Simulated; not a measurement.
# SmHf3As: one candidate of a structure search, part 2 of 3

Where does this trial cell of SmHf3As go when cell and atoms are let free?

DFT PBE, scalar-relativistic, plane waves, PAW; 4f electrons in the core of a trivalent norm-conserving potential. The steps go on from the part before.

## 3. A loose first relaxation

Contents of input.yaml:

```yaml
crystal:
  lattice:
    - [4.50325997, 0.0, 0.0]
    - [0.0, 4.50325997, 0.0]
    - [0.0, 0.0, 4.50325997]
  atoms:
    - { symbol: Sm, position: [0.0, 0.0, 0.0] }
    - { symbol: Hf, position: [0.5, 0.5, 0.0] }
    - { symbol: Hf, position: [0.0, 0.5, 0.5] }
    - { symbol: Hf, position: [0.5, 0.0, 0.5] }
    - { symbol: As, position: [0.5, 0.5, 0.5] }
basis:
  ecutwfc: 690
kpoints:
  mp_grid: { grid: [4, 4, 4] }
hamiltonian:
  xc: pbe
  pseudopotentials:
    kind: paw
    paw: { Sm: "pseudopotentials/pbe/nc/lanthanide_3plus/Sm.nc.paw" }
scf:
  occupations: { method: gaussian, width: 0.1 }
  lower_state_search: "off"
output:
  forces: true
  stress: true
  eigenvalues: true
relax:
  adjacent_minimum: "off"
  f_tol: 0.04
  max_steps: 70
  cell: { stress_tol: 0.4 }
```

Run with:

```console
dft run input.yaml --threads 1 --pin off --max-ram 2560MiB --backend cpu --events-out ev --progress --plain --runs-dir out
```

The program printed:

```text
Warning: RAYON_NUM_THREADS=1 ignored (pool sized by the plan → 1); use --threads N
Sm: read from a norm-conserving record beside PAW files; such a site has no one-centre terms, and under a hybrid no exact exchange with its core (scaled_semilocal), whatever hamiltonian.pseudopotentials.frozen_core_exchange says
Engine: dft, aarch64-unknown-linux-gnu
Pseudopotentials: kind: paw
Pseudopotential: Sm, nc, valence charge 11, recommended cutoff 680.284656 eV (normal), <dir>
Pseudopotential: Hf, paw, valence charge 26, recommended cutoff 420 eV (normal), Hf.paw
Pseudopotential: As, paw, valence charge 15, recommended cutoff 420 eV (normal), As.paw
Functional definition: PBE
  parameter kappa = 0.804
  parameter beta = 0.06672455060314922
  exchange = pbe_x(kappa = kappa, mu = beta*pi^2/3)
  correlation = pbe_c(beta = beta)
Crystal: 5 atoms, lattice volume = 91.323 Å³
Basis set: ecut = 690 eV, 3791 PW (Γ), exchange–correlation on 80×80×80 points (8 copies of the dense FFT grid, shifted against one another)
Bands: 63, of which v1, the nominal top of the filled ones, is band 52 counted from 1 (51 counted from 0)
Symmetry: 48 space group operations
Space group: Pm-3m (ITA 221), of the structure as read, at distance tolerance 4.5e-5 Å
k-points: 10 of 64
Non-local potential: Sm, projectors of the file, l = 0: 2, l = 1: 2, l = 2: 2, l = 3: 1
Non-local potential: Hf, projectors of the file, l = 0: 3, l = 1: 2, l = 2: 2, l = 3: 3
Non-local potential: As, projectors of the file, l = 0: 2, l = 1: 2, l = 2: 3, l = 3: 1
PAW form: soft (Blöchl's): semilocal exchange-correlation on the pseudo side does not see the compensation charge
PAW one-centre angular grid: Hf, 590 points (default); XC on 64 Gauss nodes
PAW one-centre angular grid: As, 590 points (default); XC on 64 Gauss nodes
Initial density: superposition of atomic densities (chi_scale 0.1, normalization cell, long waves kept (reshape's long-wave potential 0.00 eV rms))
Initial wavefunctions: pseudopotential atomic-orbital guess
Functional: x = pbe(κ = 0.804, μ = 0.2195149727645171), c = pbe(β = 0.06672455060314922)
SCF iter   1: F=—  HF=-53105.459454 eV  |F-HF|=—  |Δ(HF+E_count)|=         —  Δρ=4.51e-2  dr2=1.98e0  ethr=3.10e-3  ⟨swp⟩=5.3  Hψ=1934  notcnv=0  defer=4
preconditioner: auto → Resta (q_TF=auto, 2.788 Å⁻¹)  ε∞=5.2  [insulator: Δε(μ)=0.173 eV  Ē_g=18.632 eV  σ=0.100 eV  W_gap=0.60  n_scr=26 (ndim 8)  ℏωp=38.1 eV  f_vac=0.000  D(μ)=6.09/eV (n_scr^D=80)  ε∞_Penn≈5.2]
SCF iter   2: F=—  HF=-53104.894788 eV  |F-HF|=—  |Δ(HF+E_count)|=   5.65e-1  Δρ=2.51e-2  dr2=4.58e-1  ethr=1.90e-3  ⟨swp⟩=2.1  Hψ=1056  notcnv=0  defer=34
preconditioner: auto → Kerker (q_TF=auto, 2.788 Å⁻¹)  [metal: Δε(μ)=0.064 eV  Ē_g=19.023 eV  σ=0.100 eV  W_gap=0.33  n_scr=26 (ndim 8)  ℏωp=38.1 eV  f_vac=0.000  D(μ)=5.11/eV (n_scr^D=56)]
SCF iter   3: F=—  HF=-53104.710979 eV  |F-HF|=—  |Δ(HF+E_count)|=   1.84e-1  Δρ=6.92e-3  dr2=3.20e-2  ethr=4.40e-4  ⟨swp⟩=2.2  Hψ=1146  notcnv=0  defer=39
SCF iter   4: F=—  HF=-53104.685190 eV  |F-HF|=—  |Δ(HF+E_count)|=   2.58e-2  Δρ=3.31e-3  dr2=1.31e-2  ethr=3.08e-5  ⟨swp⟩=3.0  Hψ=1320  notcnv=0  defer=39
SCF iter   5: F=—  HF=-53104.682734 eV  |F-HF|=—  |Δ(HF+E_count)|=   2.46e-3  Δρ=9.63e-4  dr2=1.89e-3  ethr=1.26e-5  ⟨swp⟩=2.6  Hψ=1141  notcnv=0  defer=39
SCF iter   6: F=—  HF=-53104.681259 eV  |F-HF|=—  |Δ(HF+E_count)|=   1.48e-3  Δρ=4.28e-4  dr2=2.05e-4  ethr=1.82e-6  ⟨swp⟩=2.9  Hψ=1170  notcnv=0  defer=39
SCF iter   7: F=—  HF=-53104.681225 eV  |F-HF|=—  |Δ(HF+E_count)|=   3.36e-5  Δρ=1.07e-4  dr2=1.07e-5  ethr=1.97e-7  ⟨swp⟩=2.0  Hψ=1126  notcnv=0  defer=39
SCF iter   8: F=—  HF=-53104.681221 eV  |F-HF|=—  |Δ(HF+E_count)|=   4.33e-6  Δρ=1.96e-5  dr2=3.50e-7  ethr=1.03e-8  ⟨swp⟩=2.7  Hψ=975  notcnv=0  defer=39
SCF iter   9: F=—  HF=-53104.681221 eV  |F-HF|=—  |Δ(HF+E_count)|=   1.33e-7  Δρ=8.42e-6  dr2=5.86e-8  ethr=9.62e-11  ⟨swp⟩=11.7  Hψ=3465  notcnv=0
SCF iter  10: F=-53104.681221 eV  HF=-53104.681221 eV  |F-HF|=1.87e-9  |Δ(HF+E_count)|=   5.25e-8  Δρ=1.94e-6  dr2=4.45e-9  ethr=5.64e-11  ⟨swp⟩=4.5  Hψ=2127  notcnv=0
SCF 1 converged in 10 iterations: F = -53104.681221 eV  dr2 = 4.45e-9
relax step   1: F+E_penalty+E_count = -53104.68122073 eV  Δ(F+E_penalty+E_count) = +0.000e0 eV  max|allowed force component| = 8.741e-29 eV/Å  Δτ_max = 0.0000 Å  P = +62.961 GPa  Ω = 91.323 Å³  (10 SCF iters, dr2 threshold 1.00e-7 eV, accepted)
Crystal: 5 atoms, lattice volume = 105.341 Å³
Basis set: ecut = 690 eV, 4385 PW (Γ), exchange–correlation on 80×80×80 points (8 copies of the dense FFT grid, shifted against one another)
Initial density: handed on by an earlier stage of this run
Initial wavefunctions: those handed on with the density
iter 1 solved again at ethr=8.60e-5 eV; its pass at ethr=3.10e-3 eV (dr2=8.95e-2 eV) is discarded
SCF iter   1: F=—  HF=-53108.547182 eV  |F-HF|=—  |Δ(HF+E_count)|=         —  Δρ=7.22e-3  dr2=8.96e-2  ethr=8.60e-5  ⟨swp⟩=3.0  Hψ=3504  notcnv=0
preconditioner: auto → Kerker (q_TF=auto, 2.722 Å⁻¹)  [metal: Δε(μ)=0.047 eV  Ē_g=16.930 eV  σ=0.100 eV  W_gap=0.25  n_scr=32 (ndim 8)  ℏωp=33.6 eV  f_vac=0.000  D(μ)=6.71/eV (n_scr^D=80)]
SCF iter   2: F=—  HF=-53108.530432 eV  |F-HF|=—  |Δ(HF+E_count)|=   1.68e-2  Δρ=4.65e-3  dr2=4.02e-2  ethr=8.60e-5  ⟨swp⟩=1.7  Hψ=674  notcnv=0
SCF iter   3: F=—  HF=-53108.521213 eV  |F-HF|=—  |Δ(HF+E_count)|=   9.22e-3  Δρ=9.85e-4  dr2=2.03e-3  ethr=3.87e-5  ⟨swp⟩=2.0  Hψ=1205  notcnv=0
SCF iter   4: F=—  HF=-53108.519746 eV  |F-HF|=—  |Δ(HF+E_count)|=   1.47e-3  Δρ=8.14e-4  dr2=7.15e-4  ethr=1.95e-6  ⟨swp⟩=2.1  Hψ=1150  notcnv=0
SCF iter   5: F=—  HF=-53108.519504 eV  |F-HF|=—  |Δ(HF+E_count)|=   2.43e-4  Δρ=2.92e-4  dr2=1.44e-4  ethr=6.87e-7  ⟨swp⟩=2.0  Hψ=1147  notcnv=0
SCF iter   6: F=—  HF=-53108.519447 eV  |F-HF|=—  |Δ(HF+E_count)|=   5.67e-5  Δρ=1.77e-4  dr2=3.10e-5  ethr=1.38e-7  ⟨swp⟩=2.1  Hψ=1099  notcnv=0
SCF iter   7: F=—  HF=-53108.519436 eV  |F-HF|=—  |Δ(HF+E_count)|=   1.04e-5  Δρ=4.98e-5  dr2=1.83e-6  ethr=2.98e-8  ⟨swp⟩=2.0  Hψ=1111  notcnv=0
SCF iter   8: F=—  HF=-53108.519436 eV  |F-HF|=—  |Δ(HF+E_count)|=   6.12e-7  Δρ=1.84e-5  dr2=2.38e-7  ethr=4.81e-10  ⟨swp⟩=7.2  Hψ=2974  notcnv=0
SCF iter   9: F=-53108.519436 eV  HF=-53108.519436 eV  |F-HF|=2.91e-10  |Δ(HF+E_count)|=   9.94e-8  Δρ=4.65e-6  dr2=1.86e-8  ethr=2.29e-10  ⟨swp⟩=4.3  Hψ=2230  notcnv=0
SCF 2 converged in 9 iterations: F = -53108.519436 eV  dr2 = 1.86e-8
relax step   2: F+E_penalty+E_count = -53108.51943596 eV  Δ(F+E_penalty+E_count) = -3.838e0 eV  max|allowed force component| = 2.564e-29 eV/Å  Δτ_max = 0.0000 Å  P = +28.365 GPa  Ω = 105.341 Å³  energy of the carried Pulay correction = -3.301e-4 eV  (9 SCF iters, dr2 threshold 5.00e-7 eV, accepted)
Crystal: 5 atoms, lattice volume = 120.438 Å³
Basis set: ecut = 690 eV, 4945 PW (Γ), exchange–correlation on 80×80×80 points (8 copies of the dense FFT grid, shifted against one another)
iter 1 solved again at ethr=3.68e-5 eV; its pass at ethr=3.10e-3 eV (dr2=3.82e-2 eV) is discarded
SCF iter   1: F=—  HF=-53110.152035 eV  |F-HF|=—  |Δ(HF+E_count)|=         —  Δρ=5.62e-3  dr2=3.79e-2  ethr=3.68e-5  ⟨swp⟩=2.6  Hψ=3771  notcnv=0
preconditioner: auto → Kerker (q_TF=auto, 2.662 Å⁻¹)  [metal: Δε(μ)=0.033 eV  Ē_g=16.841 eV  σ=0.100 eV  W_gap=0.19  n_scr=32 (ndim 8)  ℏωp=31.4 eV  f_vac=0.000  D(μ)=5.99/eV (n_scr^D=56)]
SCF iter   2: F=—  HF=-53110.144041 eV  |F-HF|=—  |Δ(HF+E_count)|=   7.99e-3  Δρ=3.57e-3  dr2=1.78e-2  ethr=3.65e-5  ⟨swp⟩=1.5  Hψ=715  notcnv=0
SCF iter   3: F=—  HF=-53110.139958 eV  |F-HF|=—  |Δ(HF+E_count)|=   4.08e-3  Δρ=8.15e-4  dr2=1.36e-3  ethr=1.71e-5  ⟨swp⟩=2.8  Hψ=1282  notcnv=0
SCF iter   4: F=—  HF=-53110.138314 eV  |F-HF|=—  |Δ(HF+E_count)|=   1.64e-3  Δρ=6.12e-4  dr2=5.26e-4  ethr=1.31e-6  ⟨swp⟩=3.0  Hψ=1350  notcnv=0
SCF iter   5: F=—  HF=-53110.138156 eV  |F-HF|=—  |Δ(HF+E_count)|=   1.58e-4  Δρ=1.74e-4  dr2=5.07e-5  ethr=5.06e-7  ⟨swp⟩=2.2  Hψ=1152  notcnv=0
SCF iter   6: F=—  HF=-53110.138081 eV  |F-HF|=—  |Δ(HF+E_count)|=   7.53e-5  Δρ=1.18e-4  dr2=1.47e-5  ethr=4.88e-8  ⟨swp⟩=3.0  Hψ=1290  notcnv=0
SCF iter   7: F=—  HF=-53110.138074 eV  |F-HF|=—  |Δ(HF+E_count)|=   7.00e-6  Δρ=4.77e-5  dr2=1.28e-6  ethr=1.41e-8  ⟨swp⟩=2.8  Hψ=1205  notcnv=0
SCF iter   8: F=—  HF=-53110.138073 eV  |F-HF|=—  |Δ(HF+E_count)|=   1.10e-6  Δρ=1.90e-5  dr2=2.81e-7  ethr=4.81e-10  ⟨swp⟩=7.8  Hψ=3072  notcnv=0
SCF iter   9: F=-53110.138073 eV  HF=-53110.138073 eV  |F-HF|=1.34e-8  |Δ(HF+E_count)|=   7.39e-8  Δρ=5.30e-6  dr2=3.78e-8  ethr=2.70e-10  ⟨swp⟩=5.9  Hψ=2535  notcnv=0
SCF 3 converged in 9 iterations: F = -53110.138073 eV  dr2 = 3.78e-8
relax step   3: F+E_penalty+E_count = -53110.13807293 eV  Δ(F+E_penalty+E_count) = -1.619e0 eV  max|allowed force component| = 2.551e-29 eV/Å  Δτ_max = 0.0000 Å  P = +7.892 GPa  Ω = 120.438 Å³  energy of the carried Pulay correction = -6.372e-4 eV  (9 SCF iters, dr2 threshold 5.00e-7 eV, accepted)
[... 12 lines left out ...]
relax step   4: F+E_penalty+E_count = -53110.34056238 eV  Δ(F+E_penalty+E_count) = -2.025e-1 eV  max|allowed force component| = 2.798e-29 eV/Å  Δτ_max = 0.0000 Å  P = +1.618 GPa  Ω = 127.468 Å³  energy of the carried Pulay correction = -7.660e-4 eV  (7 SCF iters, dr2 threshold 5.00e-7 eV, accepted)
[... 10 lines left out ...]
relax step   5: F+E_penalty+E_count = -53110.35126609 eV  Δ(F+E_penalty+E_count) = -1.070e-2 eV  max|allowed force component| = 7.165e-29 eV/Å  Δτ_max = 0.0000 Å  P = -0.043 GPa  Ω = 129.687 Å³  energy of the carried Pulay correction = -8.050e-4 eV  (5 SCF iters, dr2 threshold 5.00e-7 eV, accepted)
Basis set: ecut = 690 eV, 5377 PW (Γ), exchange–correlation on 90×90×90 points (8 copies of the dense FFT grid, shifted against one another)
Initial wavefunctions: pseudopotential atomic-orbital guess (no wavefunctions were taken with the density)
iter 1 solved again at ethr=8.58e-8 eV; its pass at ethr=3.10e-3 eV (dr2=8.92e-5 eV) is discarded
SCF iter   1: F=—  HF=-53110.370044 eV  |F-HF|=—  |Δ(HF+E_count)|=         —  Δρ=5.81e-4  dr2=3.70e-5  ethr=8.58e-8  ⟨swp⟩=6.1  Hψ=4233  notcnv=0
preconditioner: auto → Kerker (q_TF=auto, 2.630 Å⁻¹)  [metal: Δε(μ)=0.036 eV  Ē_g=12.471 eV  σ=0.100 eV  W_gap=0.20  n_scr=32 (ndim 8)  ℏωp=26.9 eV  f_vac=0.000  D(μ)=5.83/eV (n_scr^D=56)]
SCF iter   2: F=—  HF=-53110.370134 eV  |F-HF|=—  |Δ(HF+E_count)|=   8.99e-5  Δρ=3.08e-4  dr2=1.06e-5  ethr=3.56e-8  ⟨swp⟩=2.0  Hψ=957  notcnv=0
SCF iter   3: F=—  HF=-53110.370175 eV  |F-HF|=—  |Δ(HF+E_count)|=   4.04e-5  Δρ=1.06e-5  dr2=1.21e-7  ethr=1.02e-8  ⟨swp⟩=2.8  Hψ=1134  notcnv=0
SCF iter   4: F=—  HF=-53110.370116 eV  |F-HF|=—  |Δ(HF+E_count)|=   5.85e-5  Δρ=6.84e-6  dr2=3.78e-8  ethr=1.16e-10  ⟨swp⟩=3.0  Hψ=1367  notcnv=0
SCF iter   5: F=—  HF=-53110.370116 eV  |F-HF|=—  |Δ(HF+E_count)|=   5.69e-9  Δρ=1.41e-6  dr2=6.03e-9  ethr=3.63e-11  ⟨swp⟩=2.0  Hψ=1115  notcnv=0
SCF iter   6: F=-53110.370116 eV  HF=-53110.370116 eV  |F-HF|=6.11e-10  |Δ(HF+E_count)|=   1.70e-9  Δρ=7.40e-7  dr2=7.68e-10  ethr=3.08e-12  ⟨swp⟩=5.9  Hψ=2384  notcnv=0
SCF 6 converged in 6 iterations: F = -53110.370116 eV  dr2 = 7.68e-10
relax step   6: F+E_penalty+E_count = -53110.37011615 eV  Δ(F+E_penalty+E_count) = -1.885e-2 eV  max|allowed force component| = 4.323e-29 eV/Å  Δτ_max = 0.0000 Å  P = +0.197 GPa  Ω = 129.687 Å³  stress off target by 1.97e-1 GPa  SCF on the basis re-selected at this cell (its energy is not comparable with the rows above)  (6 SCF iters)
basis re-selected at this cell: Δ(F+E_penalty+E_count) = -1.885e-2 eV, ΔP = +0.240 GPa vs the last step (what re-selecting the basis moved, of the pressure what is left beyond the Pulay correction that the steps carried, after the strain that the cell walked since its last selection, with what the two solves' SCF thresholds leave and, on support functions, any second-order correction that the steps lacked; it is no measure of the basis error at this ecutwfc). The dense FFT grid was sized anew with the basis: this SCF ran on 45×45×45 points, the steps before it on 40×40×40, so part of this shift can come from that change (see relax.cell in the input reference). This SCF's stress stands 1.97e-1 GPa from its target on what of the cell is left free (relax.cell.stress_tol is 4.00e-1 GPa) and its largest allowed force component is 4.32e-29 eV/Å (relax.f_tol is 4.00e-2 eV/Å): within both
SCF converged after 6 iterations
Free energy (F): -53110.370116 eV
Harris-Foulkes:  -53110.370116 eV  (|F-HF|=6.11e-10)
Internal energy: -53110.340987 eV  (E = F + TS)
E sigma→0 (E₀):  -53110.355552 eV
Entropy (-TS):   -0.029129 eV (-5.826 meV/atom)
Fermi energy:    14.485472 eV
--- Per-component energies (eV) ---
  E_band       = -557.340065
  E_kinetic    = 1627.522802
  E_local      = -21628.424858  (includes V_loc(G=0)·N_el)
  E_nonlocal   = -4371.365141
  E_hartree    = 10184.716183
  E_xc         = -1247.864869
  E_vxc        = -1060.666165  (∫ρ·V_xc dr)
  E_paw        = -22615.682301  (= ΣΔE_a)
  E_vpaw       = 4506.160231  (= ΣTr[D̂ρ^β])
  E_aug_tail   = -0.000003  (compensation charges beyond the density's cutoff)
  E_ewald      = -15059.242800
  E_smearing   = -0.029129  (= −TS)
  E_closure    = -0.000000  (closes the sum)
  Σ components = -53110.370116   (vs F -53110.370116, Δ=0.00e0)
--- Forces (eV/Å), atoms counted from 1 ---
  atom   1  Sm    -0.00000000     0.00000000     0.00000000
  atom   2  Hf    -0.00000000     0.00000000     0.00000000
  atom   3  Hf    -0.00000000    -0.00000000     0.00000000
  atom   4  Hf     0.00000000     0.00000000     0.00000000
  atom   5  As     0.00000000    -0.00000000     0.00000000
  max |Σ_I F_I| component: 3.63e-29 eV/Å
--- Stress (GPa, compression-positive) ---
        0.196894      -0.000000       0.000000
       -0.000000       0.196894      -0.000000
        0.000000      -0.000000       0.196894
  P = ⅓ Tr σ = 0.1969 GPa (1.969 kbar)
--- Band table (eV; the first three rows and the last of 10) ---
  k-point 0: bands = ["-47.8043", "-47.7927", "-47.7927", "-26.3413", "-20.8421", "-20.8421", "-20.7942", "-20.7942", "-20.7942", "-16.5459", "-16.5459", "-16.5459", "-16.4427", "-16.4427", "-16.4427", "-16.3736", "-16.3736", "-16.3736", "-5.7257", "-5.7257", "-5.7257", "1.9614", "2.1492", "2.1492", "2.1492", "2.1546", "2.1546", "2.1546", "2.2176", "2.2284", "2.2284", "2.2284", "2.2367", "2.2367", "2.2564", "2.2564", "2.2564", "2.2773", "2.2773", "2.2773", "2.2783", "2.2783", "2.2783", "10.1931", "12.1787", "12.1787", "12.1787", "12.3300", "12.3300", "12.8830", "12.8830", "12.8830", "15.5649", "15.5649", "15.5649", "16.4350", "16.4350", "18.7100", "18.8045", "18.8045", "18.8627", "18.8627", "18.8627"]
  k-point 1: bands = ["-47.8028", "-47.7941", "-47.7927", "-26.3412", "-20.8525", "-20.8421", "-20.7946", "-20.7946", "-20.7942", "-16.5321", "-16.5321", "-16.5168", "-16.4464", "-16.4464", "-16.4435", "-16.3927", "-16.3830", "-16.3830", "-5.7386", "-5.7273", "-5.7273", "2.0747", "2.1486", "2.1500", "2.1500", "2.1538", "2.1538", "2.1546", "2.2199", "2.2286", "2.2286", "2.2286", "2.2341", "2.2367", "2.2592", "2.2592", "2.2611", "2.2753", "2.2753", "2.2765", "2.2781", "2.2781", "2.4319", "10.0095", "11.2391", "11.7191", "11.7191", "12.7750", "12.8008", "13.1201", "13.5291", "13.5291", "15.0795", "15.8451", "15.8451", "16.0129", "16.4994", "17.4224", "17.6848", "17.6848", "17.9279", "18.4521", "18.4521"]
  k-point 2: bands = ["-47.8004", "-47.7964", "-47.7927", "-26.3412", "-20.8629", "-20.8421", "-20.7950", "-20.7950", "-20.7942", "-16.5141", "-16.5141", "-16.4687", "-16.4538", "-16.4538", "-16.4443", "-16.4310", "-16.3928", "-16.3928", "-5.7514", "-5.7289", "-5.7289", "2.1153", "2.1478", "2.1516", "2.1516", "2.1521", "2.1521", "2.1546", "2.2236", "2.2287", "2.2287", "2.2287", "2.2301", "2.2367", "2.2611", "2.2633", "2.2633", "2.2720", "2.2720", "2.2757", "2.2781", "2.2781", "2.7087", "9.1463", "11.4645", "11.4645", "12.1329", "12.3418", "13.4952", "13.5238", "14.0301", "14.0301", "14.4557", "15.4422", "15.9033", "16.4328", "16.4328", "16.6146", "16.6208", "16.6208", "17.0001", "18.0079", "18.0079"]
  k-point 9: bands = ["-47.7964", "-47.7964", "-47.7964", "-26.3405", "-20.8728", "-20.8728", "-20.7959", "-20.7959", "-20.7959", "-16.6568", "-16.5198", "-16.5198", "-16.5198", "-16.3901", "-16.3901", "-16.3901", "-16.3144", "-16.3144", "-5.7367", "-5.7367", "-5.7367", "2.1229", "2.1482", "2.1482", "2.1482", "2.1549", "2.1549", "2.1549", "2.2214", "2.2214", "2.2296", "2.2296", "2.2296", "2.2455", "2.2605", "2.2605", "2.2605", "2.2847", "2.2847", "2.2847", "2.2871", "2.2871", "3.9953", "8.8100", "8.8100", "8.8100", "12.7076", "13.7046", "13.7046", "13.7046", "14.7702", "14.7702", "14.7702", "15.3537", "15.3537", "15.3537", "15.9263", "15.9263", "18.4480", "18.4480", "18.4480", "18.5789", "18.5789"]
--- Relaxed structure (5 steps of the walk, 5 accepted, 1 SCFs on fresh bases) ---
  F+E_penalty+E_count = -53110.37011615 eV   max|allowed force component| = 4.323e-29 eV/Å   (the final SCF, on the basis selected at the relaxed cell)
  cell:  # Å, volume = 129.6871 Å³
    - [5.061729386431959, 4.040440529162389e-33, -2.4395112628904986e-33]
    - [9.176253714195017e-33, 5.061729386431959, 0.0]
    - [-2.9530925813937618e-33, 1.2839532962581572e-34, 5.061729386431959]
  atoms:
    - { symbol: Sm, position: [-4.098548330895942e-35, -2.8957134946678352e-36, -4.009449454154062e-37] }
    - { symbol: Hf, position: [0.5, 0.5, 2.6729663027687616e-37] }
    - { symbol: Hf, position: [9.800876443384835e-36, 0.5, 0.5] }
    - { symbol: Hf, position: [0.5, 8.631453686210792e-37, 0.5] }
    - { symbol: As, position: [0.5, 0.5, 0.5] }
```

Run time: 48 s. Hardware: 1 thread of Arm Neoverse V2, shared host; peak memory 0.52 GiB.

Step by step:

```csv
step,E - E(step 1) (eV/cell),largest force component (eV/Å),pressure (GPa),volume (Å³)
1,0.0000,0.0000,62.96,91.32
2,-3.8382,0.0000,28.36,105.34
3,-5.4569,0.0000,7.89,120.44
4,-5.6593,0.0000,1.62,127.47
5,-5.6700,0.0000,-0.04,129.69
6,-5.6889,0.0000,0.20,129.69
```

Step 1 is the start. Step 6 repeats the geometry before it on a plane-wave basis chosen anew for that cell, so its energy need not be comparable with the rows above.

|  | before | after | change |
| --- | --- | --- | --- |
| a (Å) | 4.503 | 5.062 | +12.4 % |
| b (Å) | 4.503 | 5.062 | +12.4 % |
| c (Å) | 4.503 | 5.062 | +12.4 % |
| volume (Å³/atom) | 18.26 | 25.94 | +42.0 % |
| shortest distance (Å) | 2.252 | 2.531 | +12.4 % |
| space group (0.01 Å) | Pm-3m | Pm-3m | same |

Forces and stress were held to the start's 48 operations: a distortion of lower symmetry was not tested.

(Part 2 of 3 ends here.)
